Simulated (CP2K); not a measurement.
# B3LYP/6-31G(d) (spherical functions) run of C2H3ClSi (SMILES ClC1=C[SiH2]1)

What is the energy change on altering one bond length of C2H3ClSi at B3LYP/6-31G* (spherical functions)? 

The results are computed with CP2K 2026.2.

2 further runs of the same task are left out: 2 set aside as unsound or not needed.

## (1) Starting point

C2H3ClSi: 7 atoms, total charge 0, spin state singlet. As SMILES, `ClC1=C[SiH2]1`. The shape is that of a PBE0-D4/def2-TZVP optimisation.

Bond lengths: Cl1–C2 1.700 Å, C2–C3 1.327 Å, C2–Si4 1.804 Å, C3–Si4 1.819 Å, C3–H5 1.082 Å, Si4–H6 1.482 Å, Si4–H7 1.482 Å. Some angles: Cl1–C2–C3 135.8°, Cl1–C2–Si4 155.1°, C3–C2–Si4 69.2°, C2–C3–Si4 67.9°, C2–Si4–C3 43.0°, C2–C3–H5 137.0°, Si4–C3–H5 155.1°, C2–Si4–H6 121.6°, C2–Si4–H7 121.6°, C3–Si4–H6 121.6°.

## (2) A single-point energy at B3LYP/6-31G(d) (spherical functions)

molecule.xyz

```xyz
7

Cl    -1.169200    -2.293300     0.411500
C     -0.358000    -0.819900     0.163200
C      0.836800    -0.330000     0.466700
Si    -0.185900     0.871600    -0.438900
H      1.727500    -0.673800     0.975600
H     -0.837800     2.011300     0.248800
H      0.047800     1.166200    -1.872600
```

molecule.inp

```
&GLOBAL
  PROJECT molecule
  RUN_TYPE ENERGY
  PRINT_LEVEL MEDIUM
&END GLOBAL

&FORCE_EVAL
  METHOD QS
  &DFT
    BASIS_SET_FILE_NAME ./6_31gs.basis
    POTENTIAL_FILE_NAME POTENTIAL
    &QS
      METHOD GAPW
      EPS_DEFAULT 1.0E-10
    &END QS
    &MGRID
      CUTOFF 280
      REL_CUTOFF 50
      NGRIDS 4
    &END MGRID
    &POISSON
      PERIODIC NONE
      POISSON_SOLVER MULTIPOLE
    &END POISSON
    &SCF
      SCF_GUESS ATOMIC
      EPS_SCF 1.0E-07
      MAX_SCF 150
      ADDED_MOS 5
      &DIAGONALIZATION
        ALGORITHM STANDARD
      &END DIAGONALIZATION
      &MIXING
        METHOD DIRECT_P_MIXING
        ALPHA 0.4
      &END MIXING
    &END SCF
    &XC
      &XC_FUNCTIONAL
        &HYB_GGA_XC_B3LYP
        &END HYB_GGA_XC_B3LYP
      &END XC_FUNCTIONAL
      &HF
        FRACTION 0.2
        &SCREENING
          EPS_SCHWARZ 1.0E-10
        &END SCREENING
        &MEMORY
          MAX_MEMORY 1050
        &END MEMORY
      &END HF
    &END XC
    &PRINT
      &MOMENTS
        PERIODIC F
        REFERENCE COM
        MAX_MOMENT 1
      &END MOMENTS
      &MO ON
        ENERGIES T
        OCCUPATION_NUMBERS T
        NDIGITS 6
        &EACH
          QS_SCF 0
        &END EACH
        ADD_LAST NUMERIC
      &END MO
      &LOWDIN ON
      &END LOWDIN
      &HIRSHFELD OFF
      &END HIRSHFELD
    &END PRINT
  &END DFT
  &SUBSYS
    &CELL
      ABC 9.9 11.3 9.8
      PERIODIC NONE
    &END CELL
    &TOPOLOGY
      COORD_FILE_NAME molecule.xyz
      COORD_FILE_FORMAT XYZ
      &CENTER_COORDINATES
      &END CENTER_COORDINATES
    &END TOPOLOGY
    &KIND Cl
      BASIS_SET 6-31Gs
      POTENTIAL ALL
      LEBEDEV_GRID 194
      RADIAL_GRID 100
    &END KIND
    &KIND C
      BASIS_SET 6-31Gs
      POTENTIAL ALL
      LEBEDEV_GRID 194
      RADIAL_GRID 100
    &END KIND
    &KIND Si
      BASIS_SET 6-31Gs
      POTENTIAL ALL
      LEBEDEV_GRID 194
      RADIAL_GRID 100
    &END KIND
    &KIND H
      BASIS_SET 6-31Gs
      POTENTIAL ALL
      LEBEDEV_GRID 194
      RADIAL_GRID 100
    &END KIND
  &END SUBSYS
&END FORCE_EVAL
```

On the command line:

```sh
$ OMP_NUM_THREADS=1 cp2k.psmp -i molecule.inp -o molecule.out
```

What it wrote:

```text
CP2K| version string:                                       CP2K version 2026.2
[...]
 GLOBAL| Method name                                                        CP2K
[...]
 GLOBAL| Run type                                                         ENERGY
[...]
 DFT| Spin restricted Kohn-Sham (RKS) calculation                            RKS
 DFT| Multiplicity                                                             1
[...]
 DFT| Charge                                                                   0
[...]
 FUNCTIONAL| HYB_GGA_XC_B3LYP:
[...]
 QS| Method:                                                                GAPW
[...]
 QS| Density cutoff [a.u.]:                                                140.0
[...]
 QS| Relative density cutoff [a.u.]:                                        25.0
[...]
                             - Atoms:                                          7
[...]
                             - Spherical basis functions:                     70
[...]
 Number of electrons:                                                         46
[...]
     1 P_Mix/Diag. 0.40E+00    4.6     0.42171724      -828.4188568727 -8.28E+02
[...]
    18 DIIS/Diag.  0.73E-07    1.2     0.00000003      -827.6203899998  0.00E+00
  *** SCF run converged in    18 steps ***
[...]
  Overlap energy of the core charge distribution:               0.00000665971920
  Self energy of the core charge distribution:               -386.95974875614741
  Core Hamiltonian energy:                                   -440.59474948867472
  Hartree energy:                                             105.95403680688111
  Exchange-correlation energy:                                -11.50981809622596
  Hartree-Fock Exchange energy:                               -11.86785100311461
[...]
                     Mulliken Population Analysis
 #  Atom  Element  Kind  Atomic population                           Net charge
       1     Cl       1         16.985197                              0.014803
       2     C        2          6.156255                             -0.156255
       3     C        2          6.237480                             -0.237480
       4     Si       3         13.652070                              0.347930
       5     H        4          0.839760                              0.160240
       6     H        4          1.064800                             -0.064800
       7     H        4          1.064439                             -0.064439
 # Total charge                             46.000000                 -0.000000
[...]
  Dipole moment [Debye]
    X=  0.8379884E+00 Y=  0.1093150E+01 Z= -0.9295018E-01  Total=      1.3805220
 ENERGY| Total FORCE_EVAL ( QS ) energy [hartree]           -827.620389999799045
[...]
```

Run time: 26 s. Hardware: 1 thread of Arm Neoverse V2, shared host; peak memory 0.61 GiB.

## (3) The distorted shape

calc.inp

```
&GLOBAL
 PROJECT calc
 RUN_TYPE ENERGY
 PRINT_LEVEL MEDIUM
&END GLOBAL

&FORCE_EVAL
 METHOD QS
 &DFT
  BASIS_SET_FILE_NAME ./6_31gs.basis
  POTENTIAL_FILE_NAME POTENTIAL
  CHARGE 0
  MULTIPLICITY 1
  ! Quickstep
  &QS
   METHOD GAPW
   EPS_DEFAULT 1.0E-10
  &END QS
  &MGRID
   CUTOFF 280
   REL_CUTOFF 50
   NGRIDS 4
  &END MGRID
  ! no periodic images
  &POISSON
   PERIODIC NONE
   POISSON_SOLVER MULTIPOLE
  &END POISSON
  ! self-consistent field
  &SCF
   SCF_GUESS ATOMIC
   EPS_SCF 1.0E-07
   MAX_SCF 150
   ADDED_MOS 5
   &DIAGONALIZATION
    ALGORITHM STANDARD
   &END DIAGONALIZATION
   &MIXING
    METHOD DIRECT_P_MIXING
    ALPHA 0.4
   &END MIXING
  &END SCF
  ! functional
  &XC
   &XC_FUNCTIONAL
    &HYB_GGA_XC_B3LYP
    &END HYB_GGA_XC_B3LYP
   &END XC_FUNCTIONAL
   &HF
    FRACTION 0.2
    &SCREENING
     EPS_SCHWARZ 1.0E-10
     SCREEN_ON_INITIAL_P F
    &END SCREENING
    &INTERACTION_POTENTIAL
     POTENTIAL_TYPE COULOMB
    &END INTERACTION_POTENTIAL
    &MEMORY
     MAX_MEMORY 1050
    &END MEMORY
   &END HF
  &END XC
  &PRINT
   &MOMENTS
    PERIODIC F
    REFERENCE COM
    MAX_MOMENT 1
   &END MOMENTS
   &MO ON
    ENERGIES T
    OCCUPATION_NUMBERS T
    NDIGITS 6
    &EACH
     QS_SCF 0
    &END EACH
    ADD_LAST NUMERIC
   &END MO
   &LOWDIN ON
   &END LOWDIN
   &HIRSHFELD OFF
   &END HIRSHFELD
  &END PRINT
 &END DFT
 ! atoms, cell and kinds
 &SUBSYS
  ! vacuum box
  &CELL
   ABC [angstrom] 10.6 11.3 10.3
   PERIODIC NONE
  &END CELL
  &COORD
   Cl    -1.881732    -2.018271     0.004396
   C     -1.070532    -0.544871    -0.243904
   C      0.124268    -0.054971     0.059596
   Si    -0.898432     1.146629    -0.846004
   H      1.727500    -0.673800     0.975600
   H     -1.550332     2.286329    -0.158304
   H     -0.664732     1.441229    -2.279704
  &END COORD
  &TOPOLOGY
   &CENTER_COORDINATES
   &END CENTER_COORDINATES
  &END TOPOLOGY
  &KIND Cl
   BASIS_SET 6-31Gs
   POTENTIAL ALL
   LEBEDEV_GRID 194
   RADIAL_GRID 100
  &END KIND
  &KIND C
   BASIS_SET 6-31Gs
   POTENTIAL ALL
   LEBEDEV_GRID 194
   RADIAL_GRID 100
  &END KIND
  &KIND Si
   BASIS_SET 6-31Gs
   POTENTIAL ALL
   LEBEDEV_GRID 194
   RADIAL_GRID 100
  &END KIND
  &KIND H
   BASIS_SET 6-31Gs
   POTENTIAL ALL
   LEBEDEV_GRID 194
   RADIAL_GRID 100
  &END KIND
 &END SUBSYS
&END FORCE_EVAL
```

On the command line:

```sh
$ OMP_NUM_THREADS=1 cp2k.psmp -i calc.inp -o calc.out
```

What it wrote:

```text
CP2K| version string:                                       CP2K version 2026.2
[...]
 GLOBAL| Method name                                                        CP2K
[...]
 GLOBAL| Run type                                                         ENERGY
[...]
 DFT| Spin restricted Kohn-Sham (RKS) calculation                            RKS
 DFT| Multiplicity                                                             1
[...]
 DFT| Charge                                                                   0
[...]
 FUNCTIONAL| HYB_GGA_XC_B3LYP:
[...]
 QS| Method:                                                                GAPW
[...]
 QS| Density cutoff [a.u.]:                                                140.0
[...]
 QS| Relative density cutoff [a.u.]:                                        25.0
[...]
                             - Atoms:                                          7
[...]
                             - Spherical basis functions:                     70
[...]
 Number of electrons:                                                         46
[...]
     1 P_Mix/Diag. 0.40E+00    4.7     0.38021248      -828.2079745113 -8.28E+02
[...]
    17 DIIS/Diag.  0.12E-06    1.3     0.00000003      -827.4950462058 -3.41E-13
  *** SCF run converged in    17 steps ***
[...]
  Overlap energy of the core charge distribution:               0.00000557860870
  Self energy of the core charge distribution:               -386.95974875614741
  Core Hamiltonian energy:                                   -440.94638721761646
  Hartree energy:                                             106.30772433512780
  Exchange-correlation energy:                                -11.38557701983877
  Hartree-Fock Exchange energy:                               -11.82722568806577
[...]
                     Mulliken Population Analysis
 #  Atom  Element  Kind  Atomic population                           Net charge
       1     Cl       1         16.964550                              0.035450
       2     C        2          6.162773                             -0.162773
       3     C        2          6.130322                             -0.130322
       4     Si       3         13.631742                              0.368258
       5     H        4          0.991789                              0.008211
       6     H        4          1.059690                             -0.059690
       7     H        4          1.059135                             -0.059135
 # Total charge                             46.000000                 -0.000000
[...]
  Dipole moment [Debye]
    X= -0.2824933E+00 Y=  0.1402947E+01 Z= -0.6817324E+00  Total=      1.5851879
 ENERGY| Total FORCE_EVAL ( QS ) energy [hartree]           -827.495046205797166
[...]
```

Run time: 27 s. Hardware: 1 thread of Arm Neoverse V2, shared host; peak memory 0.68 GiB.

## (4) Outcome

At B3LYP/6-31G* (spherical functions):

```
                                                         quantity          value
                                        first shape: total energy  -827.62039 Eh
                                       first shape: dipole moment         1.38 D
                                         first shape: HOMO energy       -7.45 eV
                                         first shape: LUMO energy       -0.37 eV
                                       first shape: HOMO–LUMO gap        7.07 eV
                                    distorted shape: total energy  -827.49505 Eh
                                   distorted shape: dipole moment         1.59 D
                                     distorted shape: HOMO energy       -7.25 eV
                                     distorted shape: LUMO energy       -2.58 eV
                                   distorted shape: HOMO–LUMO gap        4.67 eV
energy change with the C3–H5 bond stretched from 1.082 to 1.947 Å       3.411 eV
```

What this shows: With the C3–H5 bond stretched from 1.082 to 1.947 Å the energy rises by 3.41 eV (329 kJ/mol). The first shape isn't relaxed at this level, so the change isn't measured from a minimum. A restricted reference can't describe the breaking bond well at this length.
